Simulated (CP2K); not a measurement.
# CH3NSSi (SMILES N#CS[SiH3]): a chain of runs, part 2 of 2

CP2K 2026.2.

### Step 3. A short trajectory at GFN1-xTB (NVE dynamics) (run 2)

Input file gas.inp:

```
&FORCE_EVAL
  METHOD Quickstep
  &DFT
    &QS
      METHOD XTB
      EPS_DEFAULT 1.0E-10
      &XTB
        GFN_TYPE 1
        CHECK_ATOMIC_CHARGES F
      &END
    &END
    &POISSON
      PERIODIC NONE
      POISSON_SOLVER ANALYTIC
    &END
    &SCF
      SCF_GUESS ATOMIC
      EPS_SCF 1.0E-06
      MAX_SCF 100
      ADDED_MOS 2
      &DIAGONALIZATION
        ALGORITHM STANDARD
      &END
      &MIXING
        METHOD BROYDEN_MIXING
        ALPHA 0.4
        NBUFFER 8
      &END
      &SMEAR ON
        METHOD FERMI_DIRAC
        ELECTRONIC_TEMPERATURE [K] 300
      &END
    &END
    &PRINT
      &MOMENTS
        PERIODIC F
        REFERENCE COM
        MAX_MOMENT 1
      &END
      &MULLIKEN OFF
      &END
      &HIRSHFELD OFF
      &END
    &END
  &END
  &SUBSYS
    &CELL
      ABC 18.9 20.7 18.9
      PERIODIC NONE
    &END
    &COORD
      N     10.827002     7.881875    10.602015
      C     10.620145     9.010110    10.668077
      S     10.355859    10.667744    10.831099
      Si     9.229668    11.196583     9.139509
      H      7.946403    10.520607     9.083040
      H      9.039167    12.620803     9.335463
      H      9.933495    10.949993     7.894263
    &END
    &TOPOLOGY
      &CENTER_COORDINATES
      &END
    &END
  &END
&END

&MOTION
  &MD
    ENSEMBLE NVE
    STEPS 80
    TIMESTEP 0.25
    TEMPERATURE 800
  &END
  &PRINT
    &TRAJECTORY
      &EACH
        MD 1
      &END
    &END
    &FORCES ON
      &EACH
        MD 1
      &END
    &END
    &RESTART OFF
    &END
    &RESTART_HISTORY OFF
    &END
  &END
&END

&GLOBAL
  PROJECT_NAME gas
  RUN_TYPE MD
  PRINT_LEVEL LOW
  SEED 824
&END
```

The run is started by

```bash
$ OMP_NUM_THREADS=1 cp2k.psmp gas.inp > gas.out
```

Output:

```text
CP2K| version string:                                       CP2K version 2026.2
 CP2K| Input file name                                                   gas.inp

 GLOBAL| Basis set file name                                           BASIS_SET
 GLOBAL| Potential file name                                           POTENTIAL
 GLOBAL| Coordinate file name                                      __STD_INPUT__
 GLOBAL| Method name                                                        CP2K
 GLOBAL| Project name                                                        gas
 GLOBAL| Run type                                                             MD
 GLOBAL| FFT library                                                       FFTW3
 GLOBAL| Diagonalization library                                       ScaLAPACK
 GLOBAL| Global print level                                                  LOW
 GLOBAL| Total number of message passing processes                             1
 GLOBAL| Number of threads for this process                                    1
 GLOBAL| CPU model name                                                  UNKNOWN

 GENERATE|  Preliminary Number of Bonds generated:                             0
 GENERATE|  Achieved consistency in connectivity generation.

 TOTAL NUMBERS AND MAXIMUM NUMBERS

  Total number of            - Atomic kinds:                                   5
                             - Atoms:                                          7
                             - Shell sets:                                    16
                             - Shells:                                        16
                             - Primitive Cartesian functions:                108
                             - Cartesian basis functions:                     34
                             - Spherical basis functions:                     32

  Maximum angular momentum of the orbital basis functions:                     2

 SCF PARAMETERS         Density guess:                                    ATOMIC
                        --------------------------------------------------------
                        max_scf:                                             100
                        max_scf_history:                                       0
                        max_diis:                                              4
                        --------------------------------------------------------
                        eps_scf:                                        1.00E-06
                        eps_scf_history:                                0.00E+00
                        eps_diis:                                       1.00E-01
                        eps_eigval:                                     1.00E-05
                        --------------------------------------------------------
                        level_shift [a.u.]:                             0.000000
                        added MOs                                         2    0
                        --------------------------------------------------------
                        Mixing method:                            BROYDEN_MIXING
                                                charge density mixing in g-space
                        --------------------------------------------------------
                        Smear method:                                FERMI_DIRAC
                        Electronic temperature [K]:                        300.0
                        Electronic temperature [a.u.]:                  9.50E-04
                        Accuracy threshold:                             1.00E-10
                        --------------------------------------------------------
                        No outer SCF

 MD_PAR| Molecular dynamics protocol (MD input parameters)
 MD_PAR| Ensemble type                                                       NVE
 MD_PAR| Number of time steps                                                 80
 MD_PAR| Time step [fs]                                                 0.250000
 MD_PAR| Temperature [K]                                              800.000000
 MD_PAR| Temperature tolerance [K]                                      0.000000
 MD_PAR| Print MD information every                                    1 step(s)
 MD_PAR| File type   Print frequency [steps]                          File names
 MD_PAR| Coordinates          1                                    gas-pos-1.xyz
 MD_PAR| Velocities           1                                    gas-vel-1.xyz
 MD_PAR| Energies             1                                       gas-1.ener
 MD_PAR| Dump                20                                    gas-1.restart

 ROT| Rotational analysis information
 ROT| Principal axes and moments of inertia [a.u.]
 ROT|                           1                   2                   3
 ROT| Eigenvalues      2.91270336784E+05   1.22447519649E+06   1.47935569653E+06
 ROT|      x              0.423172666952      0.330175748065      0.843746922563
 ROT|      y             -0.806031666880      0.562499522738      0.184139183516
 ROT|      z              0.413808948588      0.758009407797     -0.504166531773
 ROT| Number of rotovibrational vectors                                        6

 DOF| Calculation of degrees of freedom
 DOF| Number of atoms                                                          7
 DOF| Number of intramolecular constraints                                     0
[... 88 lines left out ...]
 TB_DIPOLE| Dipole type                                             non-periodic
[... 67 lines left out ...]
  Electronic entropic energy:                                  -0.00000000000000
[... 70 lines left out ...]
  Repulsive potential energy:                                   0.16107361786293
[... 14 lines left out ...]
 TB_DIPOLE| Derivative [a.u.]       0.00020208      -0.00047328       0.00009611
[... 71 lines left out ...]
 TB_DIPOLE| Dipole type                                             non-periodic
[... 63 lines left out ...]
  Electronic entropic energy:                                  -0.00000000000000
[... 64 lines left out ...]
  Repulsive potential energy:                                   0.16777800651155
[... 14 lines left out ...]
 TB_DIPOLE| Derivative [a.u.]       0.00019666      -0.00044863       0.00010386
[... 68 lines left out ...]
 TB_DIPOLE| Dipole type                                             non-periodic
[... 66 lines left out ...]
  Electronic entropic energy:                                  -0.00000000000000
[... 66 lines left out ...]
  Repulsive potential energy:                                   0.17374901390603
[... 14 lines left out ...]
 TB_DIPOLE| Derivative [a.u.]       0.00018380      -0.00038802       0.00011291
[... 69 lines left out ...]
 TB_DIPOLE| Dipole type                                             non-periodic
[... 73 lines left out ...]
  Electronic entropic energy:                                  -0.00000000000000
[... 69 lines left out ...]
  Repulsive potential energy:                                   0.17761353356303
[... 14 lines left out ...]
 TB_DIPOLE| Derivative [a.u.]       0.00016504      -0.00029684       0.00012238
[... 75 lines left out ...]
 TB_DIPOLE| Dipole type                                             non-periodic
[... 73 lines left out ...]
  Electronic entropic energy:                                  -0.00000000000000
[... 81 lines left out ...]
  Repulsive potential energy:                                   0.17833273282118
[... 14 lines left out ...]
 TB_DIPOLE| Derivative [a.u.]       0.00014262      -0.00018517       0.00013114
[... 137 lines left out ...]
  Repulsive potential energy:                                   0.17251582629253
[... 14 lines left out ...]
 TB_DIPOLE| Derivative [a.u.]       0.00011406      -0.00020882      -0.00000230
[... 83 lines left out ...]
 TB_DIPOLE| Dipole type                                             non-periodic
[... 79 lines left out ...]
  Electronic entropic energy:                                  -0.00000000000000
[... 69 lines left out ...]
  Repulsive potential energy:                                   0.17625587662357
[... 14 lines left out ...]
 TB_DIPOLE| Derivative [a.u.]       0.00010234      -0.00013396      -0.00000179
[... 65 lines left out ...]
 TB_DIPOLE| Dipole type                                             non-periodic
[... 63 lines left out ...]
  Electronic entropic energy:                                  -0.00000000000000
[... 66 lines left out ...]
  Repulsive potential energy:                                   0.17740413154831
[... 14 lines left out ...]
 TB_DIPOLE| Derivative [a.u.]       0.00008722      -0.00003583       0.00000030
[... 67 lines left out ...]
 TB_DIPOLE| Dipole type                                             non-periodic
[... 63 lines left out ...]
  Electronic entropic energy:                                  -0.00000000000000
[... 64 lines left out ...]
  Repulsive potential energy:                                   0.17530484190660
[... 14 lines left out ...]
 TB_DIPOLE| Derivative [a.u.]       0.00006987       0.00007383       0.00000270
[... 65 lines left out ...]
 TB_DIPOLE| Dipole type                                             non-periodic
[... 65 lines left out ...]
  Electronic entropic energy:                                  -0.00000000000000
[... 66 lines left out ...]
  Repulsive potential energy:                                   0.17012394182251
[... 14 lines left out ...]
 TB_DIPOLE| Derivative [a.u.]       0.00005157       0.00018143       0.00000396
[... 69 lines left out ...]
 TB_DIPOLE| Dipole type                                             non-periodic
[... 71 lines left out ...]
  Electronic entropic energy:                                  -0.00000000000000
[... 74 lines left out ...]
  Repulsive potential energy:                                   0.16278604542772
[... 14 lines left out ...]
 TB_DIPOLE| Derivative [a.u.]       0.00003359       0.00027431       0.00000277
[... 17 lines left out ...]
 --------------------------
 MD STEP:           80 / 80
 --------------------------

 Extrapolation method: ASPC

 Number of electrons:                                                         22
 Number of occupied orbitals:                                                 11
 Number of molecular orbitals:                                                13

 Number of orbital functions:                                                 32
 Number of independent orbital functions:                                     32

 SCF WAVEFUNCTION OPTIMIZATION

  Step     Update method      Time    Convergence         Total energy    Change
  ------------------------------------------------------------------------------
     1 NoMix/Diag. 0.40E+00    0.0     0.00197182       -12.4763230559 -1.25E+01
     2 Mixing/Diag.0.40E+00    0.0     0.55199816       -12.4803778622 -4.05E-03
     3 Broy./Diag. 0.40E+00    0.0     0.53566347       -12.5017796975 -2.14E-02
     4 Broy./Diag. 0.40E+00    0.0     0.00742278       -12.4808464083  2.09E-02
     5 Broy./Diag. 0.40E+00    0.0     0.00877896       -12.4781692165  2.68E-03
     6 Broy./Diag. 0.40E+00    0.0     0.00172875       -12.4763364498  1.83E-03
     7 Broy./Diag. 0.40E+00    0.0     0.00185824       -12.4766470926 -3.11E-04
     8 Broy./Diag. 0.40E+00    0.0     0.00057349       -12.4765318403  1.15E-04
     9 Broy./Diag. 0.40E+00    0.0     0.00059506       -12.4763990985  1.33E-04
    10 Broy./Diag. 0.40E+00    0.0     0.00013699       -12.4763702353  2.89E-05
    11 Broy./Diag. 0.40E+00    0.0     0.00027970       -12.4763603859  9.85E-06
    12 Broy./Diag. 0.40E+00    0.0     0.00004163       -12.4763456533  1.47E-05
    13 Broy./Diag. 0.40E+00    0.0     0.00009999       -12.4763455421  1.11E-07
    14 Broy./Diag. 0.40E+00    0.0     0.00000348       -12.4763329318  1.26E-05
    15 Broy./Diag. 0.40E+00    0.0     0.00001036       -12.4763331182 -1.86E-07
    16 Broy./Diag. 0.40E+00    0.0     0.00000258       -12.4763314388  1.68E-06
    17 Broy./Diag. 0.40E+00    0.0     0.00000904       -12.4763315187 -7.98E-08
    18 Broy./Diag. 0.40E+00    0.0     0.00001658       -12.4763311019  4.17E-07
    19 Broy./Diag. 0.40E+00    0.0     0.00000583       -12.4763296608  1.44E-06
    20 Broy./Diag. 0.40E+00    0.0     0.00001864       -12.4763290068  6.54E-07
    21 Broy./Diag. 0.40E+00    0.0     0.00000567       -12.4763270705  1.94E-06
    22 Broy./Diag. 0.40E+00    0.0     0.00000246       -12.4763275962 -5.26E-07
    23 Broy./Diag. 0.40E+00    0.0     0.00000731       -12.4763274238  1.72E-07
    24 Broy./Diag. 0.40E+00    0.0     0.00000095       -12.4763257458  1.68E-06

  *** SCF run converged in    24 steps ***

  Core Hamiltonian energy:                                    -12.65169007775373
  Repulsive potential energy:                                   0.16008526314109
  Electronic energy:                                            0.01568513728520
  DFTB3 3rd order energy:                                       0.00212610050257
  Dispersion energy:                                           -0.00253216894147
  Correction for halogen bonding:                               0.00000000000000
  Electronic entropic energy:                                  -0.00000000000000
  Fermi energy:                                                -0.30097590726750

  Total energy:                                               -12.47632574576634
  Total energy (extrapolated to T->0):                        -12.47632574576634

 TB_DIPOLE| Dipole type                                             non-periodic
 TB_DIPOLE| Ref. Point [Bohr]      19.13768603      19.45627097      19.38477556
 TB_DIPOLE| Moment [a.u.]          -0.21370646       0.72600180      -0.15190937
 TB_DIPOLE| Moment [Debye]         -0.54318758       1.84531234      -0.38611508
 TB_DIPOLE| Derivative [a.u.]       0.00002786       0.00030022       0.00000166

 ENERGY| Total FORCE_EVAL ( QS ) energy [hartree]            -12.476325981061910

 MD| ***************************************************************************
 MD| Step number                                                              80
 MD| Time [fs]                                                         20.000000
 MD| Conserved quantity [hartree]                            -0.124650703697E+02
 MD| ---------------------------------------------------------------------------
 MD|                                          Instantaneous             Averages
 MD| CPU time per MD step [s]                      0.044727             0.040788
 MD| Energy drift per atom [K]           0.365284487989E+00   0.467267193321E+00
 MD| Potential energy [hartree]         -0.124763259811E+02  -0.124765970136E+02
 MD| Kinetic energy [hartree]            0.112556113424E-01   0.115289026529E-01
 MD| Temperature [K]                             473.898228           485.404690
 MD| ***************************************************************************
 MD| Estimated peak process memory after this step [MiB]                     155

 MEMORY| Estimated peak process memory [MiB]                                 155

 -------------------------------------------------------------------------------
 -                                                                             -
 -                                T I M I N G                                  -
 -                                                                             -
 -------------------------------------------------------------------------------
 SUBROUTINE                       CALLS  ASD         SELF TIME        TOTAL TIME
                                MAXIMUM       AVERAGE  MAXIMUM  AVERAGE  MAXIMUM
 CP2K                                 1  1.0    0.006    0.006    3.355    3.355
 qs_mol_dyn_low                       1  2.0    0.006    0.006    3.268    3.268
 qs_forces                           81  4.0    0.007    0.007    3.062    3.062
 velocity_verlet                     80  3.0    0.011    0.011    3.008    3.008
 qs_energies                         81  5.0    0.004    0.004    2.928    2.928
 scf_env_do_scf                      81  6.0    0.003    0.003    2.457    2.457
 scf_env_do_scf_inner_loop         1850  7.0    0.110    0.110    2.452    2.452
 qs_scf_new_mos                    1850  8.0    0.017    0.017    1.843    1.843
 cp_dbcsr_plus_fm_fm_t             2012  9.9    0.019    0.019    1.213    1.213
 calculate_dm_sparse               1931  9.0    0.009    0.009    1.176    1.176
 dbcsr_multiply_generic            2402 11.0    0.064    0.064    1.019    1.019
 make_m2s                          4804 12.0    0.032    0.032    0.499    0.499
 eigensolver                       1851  9.0    0.110    0.110    0.421    0.421
 qs_ks_update_qs_env               1850  8.0    0.007    0.007    0.334    0.334
 rebuild_ks_matrix                 1931  8.8    0.005    0.005    0.308    0.308
 -------------------------------------------------------------------------------

 -------------------------------------------------------------------------------
```

Wall time 3.6 s (1 thread of Arm Neoverse V1, shared host).

The path in brief:

```
step  potential energy change (eV)  largest force (eV/Å)  temperature (K)
   0                        0.0000                0.0082              800
   4                        0.0332                2.3907              749
   8                        0.1115                4.4543              628
  12                        0.1842                5.5696              516
  16                        0.2092                5.3341              477
  20                        0.1862                3.8365              512
  24                        0.1509                1.6506              567
  28                        0.1410                1.2490              582
  32                        0.1705                2.9401              536
  36                        0.2291                4.3518              446
  40                        0.2919                5.0627              349
  44                        0.3276                5.0446              294
  48                        0.3130                4.3101              316
  52                        0.2538                2.9188              408
  56                        0.1900                1.1878              506
  60                        0.1671                1.8742              542
  64                        0.1972                3.9848              495
  68                        0.2488                5.4849              416
  72                        0.2753                5.7951              375
  76                        0.2563                4.8100              404
  80                        0.2110                2.9320              474
```

### Step 4. What came out

This closing draws on all 2 parts.

```
                                                  quantity         value
                  run 1, GFN1-xTB: total energy at the end  -12.48408 Eh
run 1, GFN1-xTB: dipole moment (from atomic charges alone)        2.30 D
                        run 1, GFN1-xTB: dispersion energy  -6.63 kJ/mol
       run 2, GFN1-xTB: potential energy of the last frame  -12.47633 Eh
```

What this shows: The dipole (run 1, GFN1-xTB) comes from point charges on the atoms alone, without atomic dipoles, so it is partial. The optimisation (run 1, GFN1-xTB) took 14 steps and changed the energy by -0.102 eV. The run spans only 20 fs, so it is not equilibrated: the temperature averages 415 K over its second half, against 800 K at the start, as kinetic energy flows into the vibrations of a start near a minimum.
